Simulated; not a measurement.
# Sn2GeTe3: one candidate of a structure search

Where does this trial cell of Sn2GeTe3 go when cell and atoms are let free?

Method: DFT PBE, scalar-relativistic, plane waves, PAW.

### 1 The structure to begin with

The structure is hexagonal, space group P6/mmm (No. 191). The conventional cell has a = 6.490 Å, b = 6.490 Å, c = 10.878 Å, α = 90.00°, β = 90.00°, γ = 120.00°. Sn (site symmetry -6m2) has 3 Sn at 3.75 Å and 3 Te at 3.75 Å in its first shell of neighbours. Around Ge (site symmetry 6/mmm) lie 6 Te at 3.75 Å. Around Te (site symmetry 6/mmm) lie 6 Sn at 3.75 Å. Te (site symmetry -6m2) is surrounded by 3 Te at 3.75 Å and 3 Ge at 3.75 Å.

Structure file:

```cif
data_structure
_symmetry_space_group_name_H-M 'P 1'
_symmetry_Int_Tables_number 1
_cell_length_a 6.4899
_cell_length_b 6.4899
_cell_length_c 10.8776
_cell_angle_alpha 90.000
_cell_angle_beta 90.000
_cell_angle_gamma 120.000
_cell_volume 396.77
loop_
_atom_site_label
_atom_site_type_symbol
_atom_site_fract_x
_atom_site_fract_y
_atom_site_fract_z
_atom_site_occupancy
Sn1 Sn 0.33333 0.66667 0.00000 1
Sn2 Sn 0.66667 0.33333 0.00000 1
Ge1 Ge 0.00000 0.00000 0.50000 1
Te1 Te 0.00000 0.00000 0.00000 1
Te2 Te 0.33333 0.66667 0.50000 1
Te3 Te 0.66667 0.33333 0.50000 1
```

A structure generator made this guess: random cell by space group and Wyckoff sites (P6/mmm, No. 191). Its size is a rough estimate.

### 2 A first look at the guess

input.yaml reads:

```yaml
crystal:
  lattice:
    - [6.48989079, 0.0, 0.0]
    - [-3.2449454, 5.62041029, 0.0]
    - [0.0, 0.0, 10.87760131]
  atoms:
    - { symbol: Sn, position: [0.33333333, 0.66666667, 0.0] }
    - { symbol: Sn, position: [0.66666667, 0.33333333, 0.0] }
    - { symbol: Ge, position: [0.0, 0.0, 0.5] }
    - { symbol: Te, position: [0.0, 0.0, 0.0] }
    - { symbol: Te, position: [0.33333333, 0.66666667, 0.5] }
    - { symbol: Te, position: [0.66666667, 0.33333333, 0.5] }
basis:
  ecutwfc: 420
kpoints:
  mp_grid: { grid: [3, 3, 2] }
hamiltonian:
  xc: pbe
scf:
  occupations: { method: gaussian, width: 0.1 }
  lower_state_search: "off"
output:
  forces: true
  stress: true
  eigenvalues: true
```

Run with:

```bash
> dft run input.yaml --threads 1 --pin off --max-ram 2560MiB --backend cpu --events-out ev --progress --plain --runs-dir out
```

The program printed (excerpt; [...] marks lines left out):

```text
Warning: RAYON_NUM_THREADS=1 ignored (pool sized by the plan → 1); use --threads N
[...]
Pseudopotentials: kind: paw
Pseudopotential: Sn, paw, valence charge 14, recommended cutoff 420 eV (normal), Sn.paw
Pseudopotential: Ge, paw, valence charge 14, recommended cutoff 420 eV (normal), Ge.paw
Pseudopotential: Te, paw, valence charge 16, recommended cutoff 420 eV (normal), Te.paw
Functional definition: PBE
[...]
Crystal: 6 atoms, lattice volume = 396.770 Å³
Basis set: ecut = 420 eV, 7729 PW (Γ), exchange–correlation on 90×90×150 points (8 copies of the dense FFT grid, shifted against one another)
Bands: 54, of which v1, the nominal top of the filled ones, is band 45 counted from 1 (44 counted from 0)
[...]
SCF converged after 16 iterations
Free energy (F): -37276.647578 eV
[...]
E sigma→0 (E₀):  -37276.586468 eV
Entropy (-TS):   -0.122220 eV (-20.370 meV/atom)
Fermi energy:    1.714805 eV
[...]
--- Forces (eV/Å), atoms counted from 1 ---
  atom   1  Sn     0.00000000     0.00000000     0.00000000
  atom   2  Sn    -0.00000000    -0.00000000     0.00000000
  atom   3  Ge     0.00000000     0.00000000     0.00000000
  atom   4  Te     0.00000000    -0.00000000     0.00000000
  atom   5  Te    -0.00000000     0.00000000     0.00000000
  atom   6  Te     0.00000000    -0.00000000     0.00000000
[...]
--- Stress (GPa, compression-positive) ---
       -6.562691       0.000000       0.000000
        0.000000      -6.562691       0.000000
        0.000000       0.000000      -0.865105
  P = ⅓ Tr σ = -4.6635 GPa (-46.635 kbar)
--- Band table (eV; the first three rows and the last of 6) ---
[...]
```

Wall time 25 s (1 thread of Intel Xeon at 2.50GHz (Skylake/Cascade Lake), shared host); peak memory 0.68 GiB.

The probe gives pressure -4.7 GPa, largest force 0.00 eV/Å, gap on this mesh none (metal). A cheap, loose relaxation comes first.

### 3 Rough relaxation on the coarse mesh

input.yaml: that of step 2 with these lines changed.

```diff
@@ -25 +25,6 @@
   eigenvalues: true
+relax:
+  adjacent_minimum: "off"
+  f_tol: 0.04
+  max_steps: 70
+  cell: { stress_tol: 0.4 }
```

Run with:

```bash
> dft run input.yaml --threads 1 --pin off --max-ram 2560MiB --backend cpu --events-out ev --progress --plain --runs-dir out
```

The program printed:

```text
Warning: RAYON_NUM_THREADS=1 ignored (pool sized by the plan → 1); use --threads N
Engine: dft, x86_64-unknown-linux-gnu
Pseudopotentials: kind: paw
Pseudopotential: Sn, paw, valence charge 14, recommended cutoff 420 eV (normal), Sn.paw
Pseudopotential: Ge, paw, valence charge 14, recommended cutoff 420 eV (normal), Ge.paw
Pseudopotential: Te, paw, valence charge 16, recommended cutoff 420 eV (normal), Te.paw
Functional definition: PBE
  parameter kappa = 0.804
  parameter beta = 0.06672455060314922
  exchange = pbe_x(kappa = kappa, mu = beta*pi^2/3)
  correlation = pbe_c(beta = beta)
Crystal: 6 atoms, lattice volume = 396.770 Å³
Basis set: ecut = 420 eV, 7729 PW (Γ), exchange–correlation on 90×90×150 points (8 copies of the dense FFT grid, shifted against one another)
Bands: 54, of which v1, the nominal top of the filled ones, is band 45 counted from 1 (44 counted from 0)
Symmetry: 24 space group operations
Space group: P6/mmm (ITA 191), of the structure as read, at distance tolerance 7.3e-5 Å
k-points: 6 of 18
Non-local potential: Sn, projectors of the file, l = 0: 2, l = 1: 2, l = 2: 2, l = 3: 2
Non-local potential: Ge, projectors of the file, l = 0: 2, l = 1: 2, l = 2: 3, l = 3: 1
Non-local potential: Te, projectors of the file, l = 0: 2, l = 1: 2, l = 2: 2, l = 3: 2
PAW form: soft (Blöchl's): semilocal exchange-correlation on the pseudo side does not see the compensation charge
PAW one-centre angular grid: Sn, 590 points (default); XC on 64 Gauss nodes
PAW one-centre angular grid: Ge, 590 points (default); XC on 64 Gauss nodes
PAW one-centre angular grid: Te, 590 points (default); XC on 64 Gauss nodes
Initial density: superposition of atomic densities (neutral atoms: chi_scale 0, normalization atom), corrected by the library's trained network
Initial wavefunctions: pseudopotential atomic-orbital guess
Functional: x = pbe(κ = 0.804, μ = 0.2195149727645171), c = pbe(β = 0.06672455060314922)
SCF iter   1: F=—  HF=-37277.866964 eV  |F-HF|=—  |Δ(HF+E_count)|=         —  Δρ=1.35e-2  dr2=1.12e1  ethr=1.77e-3  ⟨swp⟩=6.8  Hψ=1157  notcnv=0
preconditioner: auto → LDOS  [metal: Δε(μ)=0.071 eV  Ē_g=5.582 eV  σ=0.100 eV  W_gap=0.37  n_scr=66 (ndim 8)  ℏωp=10.2 eV  f_vac=0.302  D(μ)=9.87/eV (n_scr^D=66)  β→1.0]
SCF iter   2: F=—  HF=-37277.100406 eV  |F-HF|=—  |Δ(HF+E_count)|=   7.67e-1  Δρ=8.62e-3  dr2=4.30e0  ethr=1.77e-3  ⟨swp⟩=2.0  Hψ=405  notcnv=0  defer=1
SCF iter   3: F=—  HF=-37277.394674 eV  |F-HF|=—  |Δ(HF+E_count)|=   2.94e-1  Δρ=1.73e-2  dr2=1.54e1  ethr=1.77e-3  ⟨swp⟩=3.0  Hψ=422  notcnv=0  defer=2  recentre
SCF iter   4: F=—  HF=-37276.885121 eV  |F-HF|=—  |Δ(HF+E_count)|=   5.10e-1  Δρ=7.16e-3  dr2=3.50e0  ethr=1.77e-3  ⟨swp⟩=2.7  Hψ=411  notcnv=0  defer=2
SCF iter   5: F=—  HF=-37276.915844 eV  |F-HF|=—  |Δ(HF+E_count)|=   3.07e-2  Δρ=1.35e-2  dr2=1.06e1  ethr=1.77e-3  ⟨swp⟩=1.3  Hψ=380  notcnv=0  defer=6  recentre
SCF iter   6: F=—  HF=-37276.866179 eV  |F-HF|=—  |Δ(HF+E_count)|=   4.97e-2  Δρ=7.40e-3  dr2=3.51e0  ethr=1.77e-3  ⟨swp⟩=1.5  Hψ=318  notcnv=0  defer=6
SCF iter   7: F=—  HF=-37276.698890 eV  |F-HF|=—  |Δ(HF+E_count)|=   1.67e-1  Δρ=4.70e-3  dr2=1.52e0  ethr=1.77e-3  ⟨swp⟩=1.0  Hψ=378  notcnv=0  defer=1
SCF iter   8: F=—  HF=-37276.648217 eV  |F-HF|=—  |Δ(HF+E_count)|=   5.07e-2  Δρ=9.17e-4  dr2=2.12e-2  ethr=1.69e-3  ⟨swp⟩=1.0  Hψ=316  notcnv=0  defer=2
SCF iter   9: F=—  HF=-37276.650595 eV  |F-HF|=—  |Δ(HF+E_count)|=   2.38e-3  Δρ=1.45e-3  dr2=1.28e-1  ethr=2.35e-5  ⟨swp⟩=1.0  Hψ=358  notcnv=0  defer=7
SCF iter  10: F=—  HF=-37276.649761 eV  |F-HF|=—  |Δ(HF+E_count)|=   8.34e-4  Δρ=1.31e-3  dr2=1.08e-1  ethr=2.35e-5  ⟨swp⟩=1.0  Hψ=336  notcnv=0  defer=8
SCF iter  11: F=—  HF=-37276.647735 eV  |F-HF|=—  |Δ(HF+E_count)|=   2.03e-3  Δρ=2.21e-4  dr2=3.21e-3  ethr=2.35e-5  ⟨swp⟩=1.0  Hψ=316  notcnv=0  defer=8
SCF iter  12: F=—  HF=-37276.647683 eV  |F-HF|=—  |Δ(HF+E_count)|=   5.26e-5  Δρ=6.87e-5  dr2=1.43e-4  ethr=3.56e-6  ⟨swp⟩=1.0  Hψ=316  notcnv=0  defer=8
SCF iter  13: F=—  HF=-37276.647675 eV  |F-HF|=—  |Δ(HF+E_count)|=   7.59e-6  Δρ=2.26e-5  dr2=2.61e-5  ethr=1.59e-7  ⟨swp⟩=1.0  Hψ=316  notcnv=0  defer=8
SCF iter  14: F=—  HF=-37276.647585 eV  |F-HF|=—  |Δ(HF+E_count)|=   9.02e-5  Δρ=7.32e-5  dr2=3.42e-4  ethr=2.90e-8  ⟨swp⟩=1.0  Hψ=316  notcnv=0  defer=8
SCF iter  15: F=—  HF=-37276.647578 eV  |F-HF|=—  |Δ(HF+E_count)|=   7.06e-6  Δρ=6.19e-6  dr2=1.64e-6  ethr=2.90e-8  ⟨swp⟩=1.0  Hψ=316  notcnv=0  defer=8
SCF iter  16: F=-37276.647578 eV  HF=-37276.647578 eV  |F-HF|=7.53e-8  |Δ(HF+E_count)|=   2.20e-8  Δρ=1.69e-6  dr2=8.80e-8  ethr=1.11e-10  ⟨swp⟩=9.0  Hψ=1296  notcnv=0
SCF 1 converged in 16 iterations: F = -37276.647578 eV  dr2 = 8.80e-8
relax step   1: F+E_penalty+E_count = -37276.64757767 eV  Δ(F+E_penalty+E_count) = +0.000e0 eV  max|allowed force component| = 6.746e-18 eV/Å  Δτ_max = 0.0000 Å  P = -4.663 GPa  Ω = 396.770 Å³  (16 SCF iters, dr2 threshold 1.00e-7 eV, accepted)
[... from here on, the SCF cycles and remarks between the steps are left out ...]
relax step   2: F+E_penalty+E_count = -37278.23049564 eV  Δ(F+E_penalty+E_count) = -1.583e0 eV  max|allowed force component| = 1.889e-17 eV/Å  Δτ_max = 0.0000 Å  P = -4.671 GPa  Ω = 354.705 Å³  energy of the carried Pulay correction = +2.670e-3 eV  (9 SCF iters, dr2 threshold 6.00e-7 eV, accepted)
relax step   3: F+E_penalty+E_count = -37279.58276361 eV  Δ(F+E_penalty+E_count) = -1.352e0 eV  max|allowed force component| = 8.866e-18 eV/Å  Δτ_max = 0.0000 Å  P = -3.726 GPa  Ω = 317.270 Å³  energy of the carried Pulay correction = +5.316e-3 eV  (12 SCF iters, dr2 threshold 6.00e-7 eV, accepted)
relax step   4: F+E_penalty+E_count = -37280.33462484 eV  Δ(F+E_penalty+E_count) = -7.519e-1 eV  max|allowed force component| = 1.118e-17 eV/Å  Δτ_max = 0.0000 Å  P = -1.088 GPa  Ω = 281.914 Å³  energy of the carried Pulay correction = +8.079e-3 eV  (11 SCF iters, dr2 threshold 6.00e-7 eV, accepted)
relax step   5: F+E_penalty+E_count = -37280.38533562 eV  Δ(F+E_penalty+E_count) = -5.071e-2 eV  max|allowed force component| = 1.465e-17 eV/Å  Δτ_max = 0.0000 Å  P = +0.245 GPa  Ω = 265.704 Å³  energy of the carried Pulay correction = +9.420e-3 eV  (8 SCF iters, dr2 threshold 6.00e-7 eV, accepted)
relax step   6: F+E_penalty+E_count = -37280.48274055 eV  Δ(F+E_penalty+E_count) = -9.740e-2 eV  max|allowed force component| = 7.710e-18 eV/Å  Δτ_max = 0.0000 Å  P = +0.020 GPa  Ω = 252.862 Å³  energy of the carried Pulay correction = +1.050e-2 eV  (8 SCF iters, dr2 threshold 6.00e-7 eV, accepted)
relax step   7: F+E_penalty+E_count = -37280.63855853 eV  Δ(F+E_penalty+E_count) = -1.558e-1 eV  max|allowed force component| = 1.581e-17 eV/Å  Δτ_max = 0.0000 Å  P = -0.664 GPa  Ω = 242.289 Å³  energy of the carried Pulay correction = +1.140e-2 eV  (7 SCF iters, dr2 threshold 6.00e-7 eV, accepted)
relax step   8: F+E_penalty+E_count = -37280.86190918 eV  Δ(F+E_penalty+E_count) = -2.234e-1 eV  max|allowed force component| = 2.005e-17 eV/Å  Δτ_max = 0.0000 Å  P = -0.615 GPa  Ω = 227.721 Å³  energy of the carried Pulay correction = +1.273e-2 eV  (7 SCF iters, dr2 threshold 6.00e-7 eV, accepted)
relax step   9: F+E_penalty+E_count = -37281.19798337 eV  Δ(F+E_penalty+E_count) = -3.361e-1 eV  max|allowed force component| = 1.407e-17 eV/Å  Δτ_max = 0.0000 Å  P = -0.883 GPa  Ω = 214.772 Å³  energy of the carried Pulay correction = +1.396e-2 eV  (7 SCF iters, dr2 threshold 6.00e-7 eV, accepted)
relax step  10: F+E_penalty+E_count = -37281.65596456 eV  Δ(F+E_penalty+E_count) = -4.580e-1 eV  max|allowed force component| = 9.059e-18 eV/Å  Δτ_max = 0.0000 Å  P = -1.122 GPa  Ω = 202.204 Å³  energy of the carried Pulay correction = +1.520e-2 eV  (7 SCF iters, dr2 threshold 6.00e-7 eV, accepted)
relax step  11: F+E_penalty+E_count = -37282.12089171 eV  Δ(F+E_penalty+E_count) = -4.649e-1 eV  max|allowed force component| = 8.288e-18 eV/Å  Δτ_max = 0.0000 Å  P = -0.830 GPa  Ω = 189.451 Å³  energy of the carried Pulay correction = +1.652e-2 eV  (8 SCF iters, dr2 threshold 6.00e-7 eV, accepted)
relax step  12: F+E_penalty+E_count = -37282.32810902 eV  Δ(F+E_penalty+E_count) = -2.072e-1 eV  max|allowed force component| = 4.780e-17 eV/Å  Δτ_max = 0.0000 Å  P = +0.809 GPa  Ω = 177.117 Å³  energy of the carried Pulay correction = +1.784e-2 eV  (7 SCF iters, dr2 threshold 6.00e-7 eV, accepted)
relax step  13: F+E_penalty+E_count = -37282.33714314 eV  Δ(F+E_penalty+E_count) = -9.034e-3 eV  max|allowed force component| = 1.099e-17 eV/Å  Δτ_max = 0.0000 Å  P = +0.098 GPa  Ω = 179.859 Å³  energy of the carried Pulay correction = +1.753e-2 eV  (7 SCF iters, dr2 threshold 6.00e-7 eV, accepted)
relax step  14: F+E_penalty+E_count = -37282.33101776 eV  Δ(F+E_penalty+E_count) = +6.125e-3 eV  max|allowed force component| = 1.426e-17 eV/Å  Δτ_max = 0.0000 Å  P = +0.086 GPa  Ω = 179.859 Å³  stress off target by 1.68e-1 GPa  SCF on the basis re-selected at this cell (its energy is not comparable with the rows above)  (6 SCF iters)
basis re-selected at this cell: Δ(F+E_penalty+E_count) = +6.125e-3 eV, ΔP = -0.012 GPa vs the last step (what re-selecting the basis moved, of the pressure what is left beyond the Pulay correction that the steps carried, after the strain that the cell walked since its last selection, with what the two solves' SCF thresholds leave and, on support functions, any second-order correction that the steps lacked; it is no measure of the basis error at this ecutwfc). The dense FFT grid was sized anew with the basis: this SCF ran on 40×40×45 points, the steps before it on 45×45×75, so part of this shift can come from that change (see relax.cell in the input reference). This SCF's stress stands 1.68e-1 GPa from its target on what of the cell is left free (relax.cell.stress_tol is 4.00e-1 GPa) and its largest allowed force component is 1.43e-17 eV/Å (relax.f_tol is 4.00e-2 eV/Å): within both
SCF converged after 6 iterations
Free energy (F): -37282.331018 eV
Harris-Foulkes:  -37282.331018 eV  (|F-HF|=9.97e-10)
Internal energy: -37282.279652 eV  (E = F + TS)
E sigma→0 (E₀):  -37282.305335 eV
Entropy (-TS):   -0.051366 eV (-8.561 meV/atom)
Fermi energy:    9.491025 eV
--- Per-component energies (eV) ---
  E_band       = -1108.677111
  E_kinetic    = 1018.792174
  E_local      = -7760.448083  (includes V_loc(G=0)·N_el)
  E_nonlocal   = -583.800416
  E_hartree    = 4463.454863
  E_xc         = -1212.878837
  E_vxc        = -567.200422  (∫ρ·V_xc dr)
  E_paw        = -24267.588967  (= ΣΔE_a)
  E_vpaw       = -2142.931202  (= ΣTr[D̂ρ^β])
  E_aug_tail   = -0.000187  (compensation charges beyond the density's cutoff)
  E_ewald      = -8939.810200
  E_smearing   = -0.051366  (= −TS)
  E_closure    = 0.000000  (closes the sum)
  Σ components = -37282.331018   (vs F -37282.331018, Δ=0.00e0)
--- Forces (eV/Å), atoms counted from 1 ---
  atom   1  Sn     0.00000000    -0.00000000    -0.00000000
  atom   2  Sn     0.00000000     0.00000000     0.00000000
  atom   3  Ge    -0.00000000     0.00000000     0.00000000
  atom   4  Te     0.00000000     0.00000000     0.00000000
  atom   5  Te    -0.00000000    -0.00000000    -0.00000000
  atom   6  Te     0.00000000     0.00000000     0.00000000
  max |Σ_I F_I| component: 1.62e-17 eV/Å
--- Stress (GPa, compression-positive) ---
        0.168391      -0.000000       0.000000
       -0.000000       0.168391      -0.000000
        0.000000      -0.000000      -0.078670
  P = ⅓ Tr σ = 0.0860 GPa (0.860 kbar)
--- Band table (eV; the first three rows and the last of 6) ---
  k-point 0: bands = ["-27.7603", "-27.7603", "-27.7539", "-27.7539", "-27.7407", "-27.7407", "-27.6824", "-27.6824", "-27.6821", "-27.6821", "-27.6723", "-27.6723", "-27.6660", "-27.6596", "-27.6438", "-15.6874", "-15.6821", "-15.6821", "-15.6720", "-15.6720", "-12.3401", "-12.3040", "-12.3040", "-12.2992", "-12.2992", "-12.2521", "-12.2521", "-12.2452", "-12.2422", "-12.2422", "-3.4658", "-2.1758", "-0.2874", "1.8693", "2.9867", "4.1421", "4.9638", "5.4447", "5.4447", "5.7151", "5.7151", "7.1888", "7.1888", "7.3899", "7.4620", "7.8078", "7.8078", "11.2765", "13.6364", "13.6364", "13.6446", "13.6446", "13.8734", "13.9237"]
[... 3 lines left out ...]
--- Relaxed structure (13 steps of the walk, 13 accepted, 1 SCFs on fresh bases) ---
  F+E_penalty+E_count = -37282.33101776 eV   max|allowed force component| = 1.426e-17 eV/Å   (the final SCF, on the basis selected at the relaxed cell)
  cell:  # Å, volume = 179.8586 Å³
    - [5.590335957604368, 2.486622953532242e-9, 0.0]
    - [-2.7951679809556627, 4.8413729537316765, 0.0]
    - [0.0, 0.0, 6.645456327363293]
  atoms:
    - { symbol: Sn, position: [0.33333333333333337, 0.6666666666666667, 0.0] }
    - { symbol: Sn, position: [0.6666666666666667, 0.33333333333333337, 0.0] }
    - { symbol: Ge, position: [5.341930018508064e-35, 4.661106032920788e-35, 0.5000000000000001] }
    - { symbol: Te, position: [-8.503197136680902e-36, 2.3231166653084576e-35, 0.0] }
    - { symbol: Te, position: [0.33333333333333337, 0.6666666666666667, 0.5000000000000001] }
    - { symbol: Te, position: [0.6666666666666667, 0.33333333333333337, 0.5000000000000001] }
```

Run time: 4.3 min. Hardware: 1 thread of Intel Xeon at 2.50GHz (Skylake/Cascade Lake), shared host; peak memory 0.68 GiB.

Relaxation path:

```csv
step,E - E(step 1) (eV/cell),largest force component (eV/Å),pressure (GPa),volume (Å³)
1,0.0000,0.0000,-4.66,396.77
2,-1.5829,0.0000,-4.67,354.70
3,-2.9352,0.0000,-3.73,317.27
4,-3.6870,0.0000,-1.09,281.91
5,-3.7378,0.0000,0.25,265.70
6,-3.8352,0.0000,0.02,252.86
7,-3.9910,0.0000,-0.66,242.29
8,-4.2143,0.0000,-0.61,227.72
9,-4.5504,0.0000,-0.88,214.77
10,-5.0084,0.0000,-1.12,202.20
11,-5.4733,0.0000,-0.83,189.45
12,-5.6805,0.0000,0.81,177.12
13,-5.6896,0.0000,0.10,179.86
14,-5.6834,0.0000,0.09,179.86
```

Step 1 is the start. Step 14 repeats the geometry before it on a plane-wave basis chosen anew for that cell, so its energy need not be comparable with the rows above.

|  | before | after | change |
| --- | --- | --- | --- |
| a (Å) | 6.490 | 5.590 | -13.9 % |
| b (Å) | 6.490 | 5.590 | -13.9 % |
| c (Å) | 10.878 | 6.645 | -38.9 % |
| volume (Å³/atom) | 66.13 | 29.98 | -54.7 % |
| shortest distance (Å) | 3.747 | 3.228 | -13.9 % |
| space group (0.01 Å) | P6/mmm | P6/mmm | same |

The run keeps the 24 symmetry operations of the start, so it could not have lowered the symmetry.

[end of part 1 of 3]
